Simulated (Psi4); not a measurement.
# SnNH4Cl (SMILES [NH2][SnH2][Cl]): MP2/def2-SVP (density fitting with def2-universal-jkfit, core potential, density fitting for correlation, sweep point 3)

Aim: the vertical ionisation energy of SnNH4Cl at MP2/def2-SVP (density fitting with def2-universal-jkfit, core potential, density fitting for correlation, sweep point 3), from 2 runs. 

Program for the calculation: Psi4 1.11.

14 further runs of the same task are left out: 12 that didn't finish, 2 set aside as unsound or not needed. Runs told in other sessions of the task aren't counted.

**1. The system as given**

SnNH4Cl has 7 atoms, charge 0, and is taken as a singlet. SMILES: `[NH2][SnH2][Cl]`. Geometry: relaxed at PBE0-D4/def2-TZVP. This is one conformer, not always the lowest.

Bond lengths: N1–Sn2 2.002 Å, Sn2–Cl3 2.335 Å, N1–H4 1.009 Å, N1–H5 1.009 Å, Sn2–H6 1.700 Å, Sn2–H7 1.700 Å. Angles: N1–Sn2–Cl3 106.6°, N1–Sn2–H6 110.9°, N1–Sn2–H7 110.9°, Cl3–Sn2–H6 105.3°, Cl3–Sn2–H7 105.3°, Sn2–N1–H4 116.4°, Sn2–N1–H5 116.4°, H6–Sn2–H7 117.0°, H4–N1–H5 109.9°.

**2. The energy at MP2/def2-SVP (density fitting with def2-universal-jkfit, core potential, density fitting for correlation, sweep point 3)**

File clh4nsn.py:

```python
import psi4

psi4.set_memory(1600000000)
psi4.set_num_threads(1)
psi4.set_output_file('output.dat', False)

geom = psi4.geometry("""
0 1
N     -0.972800    -0.020100    -0.835200
Sn     0.562300     0.041400     0.449100
Cl     0.846400    -2.133500     1.251000
H     -1.803500     0.485500    -0.566500
H     -0.756400     0.165200    -1.803000
H      0.172800     0.976800     1.814600
H      2.012400     0.416800    -0.355700
units angstrom
symmetry c1
""")

psi4.set_options({
    'basis': 'def2-SVP',
    'puream': True,
    'scf_type': 'df',
    'num_frozen_docc': 10,
    'df_basis_scf': 'def2-universal-jkfit',
})

E, wfn = psi4.energy("mp2", return_wfn=True)
print('E =', round(E, 9))
for k, v in sorted(psi4.core.scalar_variables().items()):
    print(f'{k:45s} {v:18.10f}')
```

The run is started by

```sh
python clh4nsn.py
```

output.dat:

```text
[...]
    !!!  WARNING: ECP capability is in beta. Please check occupations closely.  !!!
[...]
  Running in c1 symmetry.
[...]
  Nuclear repulsion =  186.923705781262044
[...]
  Multiplicity = 1
[...]
  Nalpha       = 25
  Nbeta        = 25
[...]
    Number of basis functions: 78
[...]
   @DF-RHF iter   1:  -729.35194824774214   -2.01945e+00   6.27001e-03 ADIIS/DIIS
[...]
   @DF-RHF iter  12:  -729.46525159782220   -2.27374e-13   2.11541e-09 DIIS
[...]
    Orbital Energies [Eh]
    ---------------------
    Doubly Occupied:
       1A   -104.756212     2A    -15.548320     3A    -10.518918
       4A     -7.993424     5A     -7.990998     6A     -7.990991
       7A     -5.898274     8A     -4.090297     9A     -4.087237
      10A     -4.086680    11A     -1.364627    12A     -1.360814
      13A     -1.356469    14A     -1.351932    15A     -1.350913
      16A     -1.101956    17A     -1.041600    18A     -0.677778
      19A     -0.651105    20A     -0.522877    21A     -0.487271
      22A     -0.478464    23A     -0.432261    24A     -0.424381
      25A     -0.404823
[...]
  @DF-RHF Final Energy:  -729.46525159782220
   => Energetics <=
    Nuclear Repulsion Energy =            186.9237057812620435
    One-Electron Energy =               -1460.8406690266392616
    Two-Electron Energy =                 544.4517116475550438
    Total Energy =                       -729.4652515978222027
[...]
 Multipole Moments:
 ------------------------------------------------------------------------------------
     Multipole            Electronic (a.u.)      Nuclear  (a.u.)        Total (a.u.)
 ------------------------------------------------------------------------------------
 L = 1.  Multiply by 2.5417464519 to convert [e a0] to [Debye]
 Dipole X            :          8.2235284           -8.3750827           -0.1515543
 Dipole Y            :         27.6042250          -26.1362595            1.4679655
 Dipole Z            :         -0.1598343           -0.3481298           -0.5079641
 Magnitude           :                                                    1.5607431
[...]
```

The script printed:

```text
E = -729.885605658
CURRENT CORRELATION ENERGY                         -0.4203540600
CURRENT ENERGY                                   -729.8856056578
CURRENT REFERENCE ENERGY                         -729.4652515978
CUSTOM SCS-MP2 CORRELATION ENERGY                  -0.4144188622
CUSTOM SCS-MP2 TOTAL ENERGY                      -729.8796704600
DD SOLVATION ENERGY                                 0.0000000000
HF KINETIC ENERGY                                 598.6559104649
HF POTENTIAL ENERGY                             -1328.1211620627
HF TOTAL ENERGY                                  -729.4652515978
HF VIRIAL RATIO                                     2.2185050525
MP2 CORRELATION ENERGY                             -0.4203540600
MP2 DOUBLES ENERGY                                 -0.4203540600
MP2 OPPOSITE-SPIN CORRELATION ENERGY               -0.3165009718
MP2 SAME-SPIN CORRELATION ENERGY                   -0.1038530882
MP2 SINGLES ENERGY                                 -0.0000000000
MP2 TOTAL ENERGY                                 -729.8856056578
NUCLEAR REPULSION ENERGY                          186.9237057813
ONE-ELECTRON ENERGY                             -1460.8406690266
PCM POLARIZATION ENERGY                             0.0000000000
PE ENERGY                                           0.0000000000
SCF ITERATION ENERGY                             -729.4652515978
SCF ITERATIONS                                     12.0000000000
SCF TOTAL ENERGY                                 -729.4652515978
SCS-MP2 CORRELATION ENERGY                         -0.4144188622
SCS-MP2 TOTAL ENERGY                             -729.8796704600
TWO-ELECTRON ENERGY                               544.4517116476
```

Run time: 3.3 s. Hardware: 1 thread of Intel Xeon 6975P-C (Granite Rapids), shared host; peak memory 0.21 GiB.

**3. The doublet cation**

File clh4nsn.py:

```python
import psi4

psi4.set_memory('1600 MB')
psi4.set_num_threads(1)
psi4.core.set_output_file('psi4.out', False)

m = psi4.geometry("""
1 2
N     -0.972800    -0.020100    -0.835200
Sn     0.562300     0.041400     0.449100
Cl     0.846400    -2.133500     1.251000
H     -1.803500     0.485500    -0.566500
H     -0.756400     0.165200    -1.803000
H      0.172800     0.976800     1.814600
H      2.012400     0.416800    -0.355700
symmetry c1
""")

options = {'basis': 'def2-SVP', 'reference': 'uhf', 'puream': True, 'scf_type': 'df', 'num_frozen_docc': 10, 'df_basis_scf': 'def2-universal-jkfit', 'maxiter': 150, 'guess': 'sap', 'd_convergence': 1e-06, 'orbital_optimizer_package': 'ooo'}
psi4.set_options(options)

result = psi4.energy('mp2', molecule=m)
print(f'total energy {result:.8f} hartree = {result * 27.211386:.5f} eV')
```

The run is started by

```sh
python clh4nsn.py
```

psi4.out:

```text
[...]
    !!!  WARNING: ECP capability is in beta. Please check occupations closely.  !!!
[...]
  Running in c1 symmetry.
[...]
  Nuclear repulsion =  186.923705781262044
[...]
  Multiplicity = 2
[...]
  Nalpha       = 25
  Nbeta        = 24
[...]
    Number of basis functions: 78
[...]
   @DF-UHF iter   1:  -539.07459094702961   -5.39075e+02   2.64435e-01 ODA
[...]
   @DF-UHF iter  17:  -729.15291837551877   -3.38559e-09   2.06959e-07 Converged
[...]
   @S^2 Observed:                7.594716110E-01
[...]
    Orbital Energies [Eh]
    ---------------------
    Alpha Occupied:
       1A   -104.938651     2A    -15.948828     3A    -10.700279
       4A     -8.175030     5A     -8.171859     6A     -8.171767
       7A     -6.115239     8A     -4.309217     9A     -4.304334
      10A     -4.300786    11A     -1.600430    12A     -1.577961
      13A     -1.571006    14A     -1.566728    15A     -1.566669
      16A     -1.495999    17A     -1.219153    18A     -1.014254
      19A     -0.961294    20A     -0.896691    21A     -0.785238
      22A     -0.676269    23A     -0.645666    24A     -0.608746
      25A     -0.597953
    Alpha Virtual:
[...]
  @DF-UHF Final Energy:  -729.15291837551877
   => Energetics <=
    Nuclear Repulsion Energy =            186.9237057812620435
    One-Electron Energy =               -1449.4379238785854795
    Two-Electron Energy =                 533.3612997218046985
    Total Energy =                       -729.1529183755187660
  UHF NO Occupations:
  HONO-2 :   23  A 1.9990147
  HONO-1 :   24  A 1.9976317
  HONO-0 :   25  A 1.0000000
  LUNO+0 :   26  A 0.0023683
  LUNO+1 :   27  A 0.0009853
[...]
 Multipole Moments:
 ------------------------------------------------------------------------------------
     Multipole            Electronic (a.u.)      Nuclear  (a.u.)        Total (a.u.)
 ------------------------------------------------------------------------------------
 L = 1.  Multiply by 2.5417464519 to convert [e a0] to [Debye]
 Dipole X            :          6.4491469           -8.3750827           -1.9259358
 Dipole Y            :         28.0613460          -26.1362595            1.9250864
 Dipole Z            :         -1.7806561           -0.3481298           -2.1287860
 Magnitude           :                                                    3.4564312
[...]
```

Standard output:

```text
total energy -729.52918176 hartree = -19851.50016 eV
```

Wall time 3.3 s (1 thread of Intel Xeon 6975P-C (Granite Rapids), shared host); peak memory 0.21 GiB.

**4. What came out**

At MP2/def2-SVP (density fitting with def2-universal-jkfit, core potential, density fitting for correlation, sweep point 3), 10 core orbitals frozen:

| quantity | value |
| --- | --- |
| singlet SnNH4Cl: total energy | -729.88561 Eh |
| singlet SnNH4Cl: HOMO energy (Hartree–Fock orbitals) | -11.02 eV |
| singlet SnNH4Cl: LUMO energy (Hartree–Fock orbitals) | 3.07 eV |
| singlet SnNH4Cl: HOMO–LUMO gap (Hartree–Fock orbitals) | 14.08 eV |
| singlet SnNH4Cl: correlation energy (10 core orbitals frozen) | -420.4 mEh |
| doublet cation: total energy | -729.52918 Eh |
| doublet cation: HOMO energy (Hartree–Fock orbitals) (highest over α and β) | -16.24 eV |
| doublet cation: LUMO energy (Hartree–Fock orbitals) (lowest over α and β) | -6.49 eV |
| doublet cation: correlation energy (10 core orbitals frozen) | -376.3 mEh |
| doublet cation: ⟨S²⟩ of the reference determinant | 0.759 |
| vertical ionisation energy (to the doublet cation) | 9.699 eV |

The vertical ionisation energy comes to 9.70 eV (936 kJ/mol).
